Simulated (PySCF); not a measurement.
# YBr3: NMR shieldings, spin-spin couplings, relativistic core levels

Wanted: NMR shieldings, spin-spin couplings, relativistic core levels for YBr3 (`[Br][Y]([Br])[Br]`).

Computed with PySCF 2.14.0 and routines of our own; the level stands in each step. Atoms count from 0.

### Step 1. The starting structure

4 atoms, charge 0, multiplicity 1; geometry from: GFN2-xTB.

### Step 2. Optimising the geometry at PBE0-D3(BJ)/def2-SVP

The job: settings as JSON, then the geometry in Å.

```
{"job": {"xc": "PBE0", "basis": "def2-SVP", "d3": "d3bj", "grid": 1, "maxiter": 30, "shake": 0.03, "kind": "geom"}, "charge": 0, "multiplicity": 1}
Y      0.056330    -0.071530     1.067120
Br     2.164520    -0.036960    -0.347920
Br    -1.129930     1.889990    -0.391750
Br    -1.007630    -1.871940    -0.357920
```

On the command line:

```console
$ OMP_NUM_THREADS=1 python heavy_run.py task.json out
```

One launch serves the whole session: the jobs run in the order shown.

Log:

```text
step   0  E = -7759.18814720  max force = 0.033471
step   1  E = -7759.19955998  max force = 0.028236
step   2  E = -7759.21065845  max force = 0.010960
step   3  E = -7759.21528168  max force = 0.013501
step   4  E = -7759.21858637  max force = 0.005343
step   5  E = -7759.21942407  max force = 0.003269
step   6  E = -7759.21948009  max force = 0.003078
step   7  E = -7759.21959673  max force = 0.001851
step   8  E = -7759.21942658  max force = 0.002674
step   9  E = -7759.21954612  max force = 0.001079
step  10  E = -7759.21945322  max force = 0.001396
step  11  E = -7759.21949305  max force = 0.001052
step  12  E = -7759.21953914  max force = 0.000944
step  13  E = -7759.21953550  max force = 0.000882
step  14  E = -7759.21953309  max force = 0.000848
step  15  E = -7759.21953185  max force = 0.000833
step  16  E = -7759.21953120  max force = 0.000823
step  17  E = -7759.21953090  max force = 0.000820
step  18  E = -7759.21953060  max force = 0.000816
step  19  E = -7759.21953030  max force = 0.000813
step  20  E = -7759.21953000  max force = 0.000809
step  21  E = -7759.21952970  max force = 0.000805
step  22  E = -7759.21952938  max force = 0.000802
step  23  E = -7759.21952906  max force = 0.000799
step  24  E = -7759.21952874  max force = 0.000795
step  25  E = -7759.21952842  max force = 0.000791
step  26  E = -7759.21952808  max force = 0.000788
step  27  E = -7759.21952774  max force = 0.000784
step  28  E = -7759.21952740  max force = 0.000781
step  29  E = -7759.21952705  max force = 0.000777
step  30  E = -7759.21952670  max force = 0.000773
optimisation not converged
```

Run time: 5.1 min. Hardware: 1 thread of Arm Neoverse V1, shared host; peak memory 0.56 GiB.

Along the way: (the energy doesn't fall at every step)

```csv
step,energy from step 0 (eV),largest force component (eV/Å)
0,0.0000,1.7211
1,-0.3106,1.4520
2,-0.6126,0.5636
3,-0.7384,0.6942
4,-0.8283,0.2747
5,-0.8511,0.1681
6,-0.8526,0.1583
7,-0.8558,0.0952
8,-0.8512,0.1375
9,-0.8544,0.0555
10,-0.8519,0.0718
11,-0.8530,0.0541
12,-0.8542,0.0485
13,-0.8541,0.0454
14,-0.8541,0.0436
15,-0.8540,0.0428
16,-0.8540,0.0423
17,-0.8540,0.0422
18,-0.8540,0.0420
19,-0.8540,0.0418
20,-0.8540,0.0416
21,-0.8540,0.0414
22,-0.8540,0.0412
23,-0.8539,0.0411
24,-0.8539,0.0409
25,-0.8539,0.0407
26,-0.8539,0.0405
27,-0.8539,0.0403
28,-0.8539,0.0402
29,-0.8539,0.0400
30,-0.8539,0.0397
```

Close pairs (by a distance rule), those that changed most:

```csv
bond,before (Å),after (Å),change (Å)
Y0–Br2,2.717,2.569,-0.148
Y0–Br1,2.539,2.589,+0.049
Y0–Br3,2.531,2.572,+0.041
```

The final coordinates are the input of the step that follows.

The optimisation stopped before it met its thresholds, so this geometry is not quite a stationary point, and what follows inherits that.

```csv
at the end point,value
point group (found at 0.08 Å tolerance),Cs
"rotational constants (GHz, main isotopes)","0.679, 0.616, 0.324"
dipole moment (D),1.49
```

### Step 3. NMR shieldings: PBE0/pcJ-1 Br:dyall-v2z Y:dyall-v2z, spin–orbit

The job: settings as JSON, then the geometry in Å.

```
{"job": {"kind": "hnmr", "xc": "PBE0", "basis": {"default": "pcJ-1", "Br": "dyall-v2z", "Y": "dyall-v2z"}, "rel": "so"}, "charge": 0, "multiplicity": 1}
Y      0.044373    -0.022267     0.172318
Br     2.632705    -0.020932     0.126885
Br    -1.295235     2.143326    -0.171109
Br    -1.298553    -2.190567    -0.158564
```

Method: PBE0/pcJ-1 Br:dyall-v2z Y:dyall-v2z GIAO NMR shielding, X2C with spin-orbit coupling, screened-nuclear two-electron part, Gaussian nuclei, gas phase.

Log:

```text
spin-free SCF
coarse grid: 30000 points
cycle   1  E = -11203.0127359941  dE = -9.089e-02  |g| = 5.566e-01  |ddm| = 2.737e+00
cycle   2  E = -11203.0058171171  dE =  6.919e-03  |g| = 4.808e-01  |ddm| = 1.142e+00
cycle   3  E = -11203.0519626973  dE = -4.615e-02  |g| = 1.765e-01  |ddm| = 7.011e-01
cycle   4  E = -11203.0596279423  dE = -7.665e-03  |g| = 6.805e-02  |ddm| = 2.353e-01
cycle   5  E = -11203.0602509563  dE = -6.230e-04  |g| = 1.002e-02  |ddm| = 4.262e-02
cycle   6  E = -11203.0602661264  dE = -1.517e-05  |g| = 1.949e-03  |ddm| = 1.035e-02
cycle   7  E = -11203.0602673549  dE = -1.229e-06  |g| = 2.604e-04  |ddm| = 2.875e-03
final grid: 53272 points
cycle   8  E = -11203.0604664420  dE = -1.923e-06  |g| = 2.742e-03  |ddm| = 1.912e-03
cycle   9  E = -11203.0604663663  dE =  7.562e-08  |g| = 6.925e-04  |ddm| = 1.168e-03
cycle  10  E = -11203.0604662256  dE =  1.408e-07  |g| = 1.044e-03  |ddm| = 1.763e-03
cycle  11  E = -11203.0604664839  dE = -2.583e-07  |g| = 4.044e-05  |ddm| = 1.039e-03
cycle  12  E = -11203.0604664840  dE = -7.640e-11  |g| = 2.297e-06  |ddm| = 1.763e-05
converged SCF energy = -11203.0604664840
two-component SCF
cycle   1  E = -11202.7248137186  dE = -1.120e+04  |FDS-SDF| = 5.248e+01
cycle   2  E = -11203.4547605221  dE = -7.299e-01  |FDS-SDF| = 2.172e-01
cycle   3  E = -11203.4552364272  dE = -4.759e-04  |FDS-SDF| = 7.483e-03
cycle   4  E = -11203.4552531099  dE = -1.668e-05  |FDS-SDF| = 3.323e-03
cycle   5  E = -11203.4552547878  dE = -1.678e-06  |FDS-SDF| = 1.193e-03
cycle   6  E = -11203.4552553984  dE = -6.106e-07  |FDS-SDF| = 3.549e-04
cycle   7  E = -11203.4552554402  dE = -4.181e-08  |FDS-SDF| = 1.462e-04
cycle   8  E = -11203.4552554468  dE = -6.537e-09  |FDS-SDF| = 4.001e-05
converged, E = -11203.4552554468

Field gradients (au) and densities at the nuclei (bohr^-3)
atom        Vxx        Vyy        Vzz        centre      nuclear mean
  0 Y     -1.0055    -1.3143     2.3198      66318.133      65497.596
  1 Br     0.0827     0.5895    -0.6721      40816.920      40757.168
  2 Br     0.1161     0.5700    -0.6861      40816.932      40757.180
  3 Br     0.1105     0.5799    -0.6904      40816.932      40757.180
without picture change
  0 Y                            2.3777                    123912.496
  1 Br                          -0.6928                     66239.926
  2 Br                          -0.7072                     66239.946
  3 Br                          -0.7116                     66239.946

Core orbital energies (eV)
atom   shell        mean    spread
  0 Y  1s       -16917.548   0.000
  0 Y  2s        -2337.371   0.000
  0 Y  3s         -382.073   0.000
  0 Y  4s          -52.702   0.000
  0 Y  2p1/2     -2131.582   0.000
  0 Y  2p3/2     -2055.007   0.016
  0 Y  3p1/2      -306.032   0.000
  0 Y  3p3/2      -293.874   0.043
  0 Y  4p1/2       -32.418   0.000
  0 Y  4p3/2       -30.938   0.109
  0 Y  3d3/2      -160.191   0.039
  0 Y  3d5/2      -158.064   0.052
  1 Br 1s       -13364.429   0.000
  1 Br 2s        -1753.769   0.000
  1 Br 3s         -246.777   0.000
  1 Br 4s          -21.954   0.000
  1 Br 2p1/2     -1577.389   0.000
  1 Br 2p3/2     -1530.038   0.007
  1 Br 3p1/2      -185.068   0.000
  1 Br 3p3/2      -178.132   0.038
  1 Br 3d3/2       -71.137   0.045
  1 Br 3d5/2       -70.059   0.060
  2 Br 1s       -13364.466   0.000
  2 Br 2s        -1753.808   0.000
  2 Br 3s         -246.817   0.000
  2 Br 4s          -22.012   0.000
  2 Br 2p1/2     -1577.427   0.000
  2 Br 2p3/2     -1530.077   0.007
  2 Br 3p1/2      -185.109   0.000
  2 Br 3p3/2      -178.172   0.038
  2 Br 3d3/2       -71.178   0.045
  2 Br 3d5/2       -70.100   0.060
  3 Br 1s       -13364.460   0.000
  3 Br 2s        -1753.801   0.000
  3 Br 3s         -246.810   0.000
  3 Br 4s          -22.002   0.000
  3 Br 2p1/2     -1577.420   0.000
  3 Br 2p3/2     -1530.070   0.007
  3 Br 3p1/2      -185.101   0.000
  3 Br 3p3/2      -178.165   0.038
  3 Br 3d3/2       -71.171   0.045
  3 Br 3d5/2       -70.093   0.060

vertical triplet (scalar unrestricted SCF): 4.246 eV

Shielding tensors (ppm)
atom      isotropic    diamagn.    paramagn.     s11        s22        s33       span
  0 Y      1973.50     3428.78    -1455.28    1141.68    2323.33    2455.49    1313.81
  1 Br     2149.12     2988.68     -839.56    1387.73    1792.31    3267.33    1879.60
  2 Br     2110.18     2988.88     -878.70    1309.63    1753.90    3267.01    1957.38
  3 Br     2113.11     2988.86     -875.75    1314.38    1757.98    3266.97    1952.59
```

Run time: 11 min. Hardware: 1 thread of Arm Neoverse V1, shared host; peak memory 2.2 GiB.

In short:

```csv
quantity,value
energy from spin-orbit coupling,-0.3948 Eh
```

Orbitals, density, ELF and potential are computed afterwards from the orbital file.

Frontier orbitals at PBE0/dyall-v2z, with the share of their density that lies nearest to each atom:

```csv
orbital,energy (eV),lies on
HOMO,-8.37,"Br1, Br2, Br3 about 33 % each"
LUMO,-2.92,Y0 87 %
```

ELF in a plane through or near 4 of the atoms.

Ten even steps from '0' (0.00) to '9' (0.84):
```
0000000000000000000000000000
0000000001110000000000000000
0000001346665310000000000000
0000003689998641000000000000
0000026995359973000000000000
0000137983747983000111000000
0000037993338741014666531000
0000025899886210027999874100
0000003678633787139978996200
0000000000048666438375697310
0000000000048785438364797310
0000002567533787129989996200
0000015899996210027899863000
0000026994338851004666431000
0000026983766984000111000000
0000025995349974000000000000
0000003689999752000000000000
0000001346765320000000000000
0000000001111000000000000000
0000000000000000000000000000
```
The map spans 10.4 Å across and 9.6 Å up, centred on the molecule. Atoms in the plane (x, y in Å): Y0 (0.0, 0.0), Br1 (2.6, 0.0), Br2 (-1.3, -2.2), Br3 (-1.4, 2.2).

On the surface of density 0.002 e/bohr³ the electrostatic potential runs from -0.26 V near Br3 to 6.98 V near Y0.

### Step 4. Spin-spin couplings: PBE0/pcJ-1 Br:dyall-v2z Y:dyall-v2z, spin–orbit

The job: settings as JSON, then the geometry in Å.

```
{"job": {"kind": "hj", "xc": "PBE0", "basis": {"default": "pcJ-1", "Br": "dyall-v2z", "Y": "dyall-v2z"}, "rel": "so", "atoms": [0]}, "charge": 0, "multiplicity": 1}
Y      0.044373    -0.022267     0.172318
Br     2.632705    -0.020932     0.126885
Br    -1.295235     2.143326    -0.171109
Br    -1.298553    -2.190567    -0.158564
```

Level: PBE0/pcJ-1 Br:dyall-v2z Y:dyall-v2z indirect spin-spin coupling, X2C with spin-orbit coupling, screened-nuclear two-electron part, Gaussian nuclei, gas phase.

Log:

```text
spin-free SCF
coarse grid: 30000 points
cycle   1  E = -11203.0127359941  dE = -9.089e-02  |g| = 5.566e-01  |ddm| = 2.737e+00
cycle   2  E = -11203.0058171171  dE =  6.919e-03  |g| = 4.808e-01  |ddm| = 1.142e+00
cycle   3  E = -11203.0519626973  dE = -4.615e-02  |g| = 1.765e-01  |ddm| = 7.011e-01
cycle   4  E = -11203.0596279423  dE = -7.665e-03  |g| = 6.805e-02  |ddm| = 2.353e-01
cycle   5  E = -11203.0602509563  dE = -6.230e-04  |g| = 1.002e-02  |ddm| = 4.262e-02
cycle   6  E = -11203.0602661264  dE = -1.517e-05  |g| = 1.949e-03  |ddm| = 1.035e-02
cycle   7  E = -11203.0602673549  dE = -1.229e-06  |g| = 2.604e-04  |ddm| = 2.875e-03
final grid: 53272 points
cycle   8  E = -11203.0604664420  dE = -1.923e-06  |g| = 2.742e-03  |ddm| = 1.912e-03
cycle   9  E = -11203.0604663663  dE =  7.562e-08  |g| = 6.925e-04  |ddm| = 1.168e-03
cycle  10  E = -11203.0604662256  dE =  1.408e-07  |g| = 1.044e-03  |ddm| = 1.763e-03
cycle  11  E = -11203.0604664839  dE = -2.583e-07  |g| = 4.044e-05  |ddm| = 1.039e-03
cycle  12  E = -11203.0604664840  dE = -7.640e-11  |g| = 2.297e-06  |ddm| = 1.763e-05
converged SCF energy = -11203.0604664840
two-component SCF
cycle   1  E = -11202.7248137186  dE = -1.120e+04  |FDS-SDF| = 5.248e+01
cycle   2  E = -11203.4547605221  dE = -7.299e-01  |FDS-SDF| = 2.172e-01
cycle   3  E = -11203.4552364272  dE = -4.759e-04  |FDS-SDF| = 7.483e-03
cycle   4  E = -11203.4552531099  dE = -1.668e-05  |FDS-SDF| = 3.323e-03
cycle   5  E = -11203.4552547878  dE = -1.678e-06  |FDS-SDF| = 1.193e-03
cycle   6  E = -11203.4552553984  dE = -6.106e-07  |FDS-SDF| = 3.549e-04
cycle   7  E = -11203.4552554402  dE = -4.181e-08  |FDS-SDF| = 1.462e-04
cycle   8  E = -11203.4552554468  dE = -6.537e-09  |FDS-SDF| = 4.001e-05
converged, E = -11203.4552554468

Indirect spin-spin couplings
  i        j     bonds      J/Hz   K/1e19 T2/J   anisotropy/Hz
  0  89Y    1  79Br   1       19.67     -132.37      -250.9
  0  89Y    2  79Br   1       14.24      -95.84      -255.3
  0  89Y    3  79Br   1       14.71      -99.02      -254.9
```

It took 8.7 min on 1 thread of Arm Neoverse V1, shared host; peak memory 1.5 GiB.

Key values:

```csv
quantity,value
energy from spin-orbit coupling,-0.3948 Eh
```

### Step 5. Relativistic core levels: PBE0/pcJ-1 Br:dyall-v2z Y:dyall-v2z, spin–orbit

The job: settings as JSON, then the geometry in Å.

```
{"job": {"kind": "hxps", "xc": "PBE0", "basis": {"default": "pcJ-1", "Br": "dyall-v2z", "Y": "dyall-v2z"}, "rel": "so", "holes": [[0, "3d"]]}, "charge": 0, "multiplicity": 1}
Y      0.044373    -0.022267     0.172318
Br     2.632705    -0.020932     0.126885
Br    -1.295235     2.143326    -0.171109
Br    -1.298553    -2.190567    -0.158564
```

Method: PBE0/pcJ-1 Br:dyall-v2z Y:dyall-v2z core ionisation, delta-SCF with one localised hole, X2C with spin-orbit coupling, screened-nuclear two-electron part, Gaussian nuclei, gas phase.

Log:

```text
spin-free SCF
coarse grid: 30000 points
cycle   1  E = -11203.0127359941  dE = -9.089e-02  |g| = 5.566e-01  |ddm| = 2.737e+00
cycle   2  E = -11203.0058171171  dE =  6.919e-03  |g| = 4.808e-01  |ddm| = 1.142e+00
cycle   3  E = -11203.0519626973  dE = -4.615e-02  |g| = 1.765e-01  |ddm| = 7.011e-01
cycle   4  E = -11203.0596279423  dE = -7.665e-03  |g| = 6.805e-02  |ddm| = 2.353e-01
cycle   5  E = -11203.0602509563  dE = -6.230e-04  |g| = 1.002e-02  |ddm| = 4.262e-02
cycle   6  E = -11203.0602661264  dE = -1.517e-05  |g| = 1.949e-03  |ddm| = 1.035e-02
cycle   7  E = -11203.0602673549  dE = -1.229e-06  |g| = 2.604e-04  |ddm| = 2.875e-03
final grid: 53272 points
cycle   8  E = -11203.0604664420  dE = -1.923e-06  |g| = 2.742e-03  |ddm| = 1.912e-03
cycle   9  E = -11203.0604663663  dE =  7.562e-08  |g| = 6.925e-04  |ddm| = 1.168e-03
cycle  10  E = -11203.0604662256  dE =  1.408e-07  |g| = 1.044e-03  |ddm| = 1.763e-03
cycle  11  E = -11203.0604664839  dE = -2.583e-07  |g| = 4.044e-05  |ddm| = 1.039e-03
cycle  12  E = -11203.0604664840  dE = -7.640e-11  |g| = 2.297e-06  |ddm| = 1.763e-05
converged SCF energy = -11203.0604664840
two-component SCF
cycle   1  E = -11202.7248137186  dE = -1.120e+04  |FDS-SDF| = 5.248e+01
cycle   2  E = -11203.4547605221  dE = -7.299e-01  |FDS-SDF| = 2.172e-01
cycle   3  E = -11203.4552364272  dE = -4.759e-04  |FDS-SDF| = 7.483e-03
cycle   4  E = -11203.4552531099  dE = -1.668e-05  |FDS-SDF| = 3.323e-03
cycle   5  E = -11203.4552547878  dE = -1.678e-06  |FDS-SDF| = 1.193e-03
cycle   6  E = -11203.4552553984  dE = -6.106e-07  |FDS-SDF| = 3.549e-04
cycle   7  E = -11203.4552554402  dE = -4.181e-08  |FDS-SDF| = 1.462e-04
cycle   8  E = -11203.4552554468  dE = -6.537e-09  |FDS-SDF| = 4.001e-05
converged, E = -11203.4552554468

Field gradients (au) and densities at the nuclei (bohr^-3)
atom        Vxx        Vyy        Vzz        centre      nuclear mean
  0 Y     -1.0055    -1.3143     2.3198      66318.133      65497.596
  1 Br     0.0827     0.5895    -0.6721      40816.920      40757.168
  2 Br     0.1161     0.5700    -0.6861      40816.932      40757.180
  3 Br     0.1105     0.5799    -0.6904      40816.932      40757.180
without picture change
  0 Y                            2.3777                    123912.496
  1 Br                          -0.6928                     66239.926
  2 Br                          -0.7072                     66239.946
  3 Br                          -0.7116                     66239.946

Core orbital energies (eV)
atom   shell        mean    spread
  0 Y  1s       -16917.548   0.000
  0 Y  2s        -2337.371   0.000
  0 Y  3s         -382.073   0.000
  0 Y  4s          -52.702   0.000
  0 Y  2p1/2     -2131.582   0.000
  0 Y  2p3/2     -2055.007   0.016
  0 Y  3p1/2      -306.032   0.000
  0 Y  3p3/2      -293.874   0.043
  0 Y  4p1/2       -32.418   0.000
  0 Y  4p3/2       -30.938   0.109
  0 Y  3d3/2      -160.191   0.039
  0 Y  3d5/2      -158.064   0.052
  1 Br 1s       -13364.429   0.000
  1 Br 2s        -1753.769   0.000
  1 Br 3s         -246.777   0.000
  1 Br 4s          -21.954   0.000
  1 Br 2p1/2     -1577.389   0.000
  1 Br 2p3/2     -1530.038   0.007
  1 Br 3p1/2      -185.068   0.000
  1 Br 3p3/2      -178.132   0.038
  1 Br 3d3/2       -71.137   0.045
  1 Br 3d5/2       -70.059   0.060
  2 Br 1s       -13364.466   0.000
  2 Br 2s        -1753.808   0.000
  2 Br 3s         -246.817   0.000
  2 Br 4s          -22.012   0.000
  2 Br 2p1/2     -1577.427   0.000
  2 Br 2p3/2     -1530.077   0.007
  2 Br 3p1/2      -185.109   0.000
  2 Br 3p3/2      -178.172   0.038
  2 Br 3d3/2       -71.178   0.045
  2 Br 3d5/2       -70.100   0.060
  3 Br 1s       -13364.460   0.000
  3 Br 2s        -1753.801   0.000
  3 Br 3s         -246.810   0.000
  3 Br 4s          -22.002   0.000
  3 Br 2p1/2     -1577.420   0.000
  3 Br 2p3/2     -1530.070   0.007
  3 Br 3p1/2      -185.101   0.000
  3 Br 3p3/2      -178.165   0.038
  3 Br 3d3/2       -71.171   0.045
  3 Br 3d5/2       -70.093   0.060

hole in 3d5/2 of atom 0
cycle   1  E = -11196.9393415068  dE = -1.120e+04  |FDS-SDF| = 2.712e+00
cycle   2  E = -11194.4914354168  dE =  2.448e+00  |FDS-SDF| = 4.424e+00
cycle   3  E = -11197.0775463430  dE = -2.586e+00  |FDS-SDF| = 9.558e-01
cycle   4  E = -11197.1250087264  dE = -4.746e-02  |FDS-SDF| = 1.072e+00
cycle   5  E = -11197.3868743631  dE = -2.619e-01  |FDS-SDF| = 1.429e-01
cycle   6  E = -11197.3926409262  dE = -5.767e-03  |FDS-SDF| = 3.104e-02
cycle   7  E = -11197.3928397281  dE = -1.988e-04  |FDS-SDF| = 1.735e-02
cycle   8  E = -11197.3930002861  dE = -1.606e-04  |FDS-SDF| = 4.075e-03
cycle   9  E = -11197.3930135594  dE = -1.327e-05  |FDS-SDF| = 1.797e-03
cycle  10  E = -11197.3930150354  dE = -1.476e-06  |FDS-SDF| = 4.457e-04
cycle  11  E = -11197.3930152021  dE = -1.667e-07  |FDS-SDF| = 2.137e-04
cycle  12  E = -11197.3930152797  dE = -7.766e-08  |FDS-SDF| = 1.360e-04
converged, E = -11197.3930152797

Core binding energies (eV)
atom   line    delta-SCF   -orbital   splitting
  0 Y  3d5/2     164.991     158.06     2.127
```

It took 7.5 min on 1 thread of Arm Neoverse V1, shared host; peak memory 1.8 GiB.

Key values:

```csv
quantity,value
energy from spin-orbit coupling,-0.3948 Eh
```

(Part 1 of 2 ends here.)
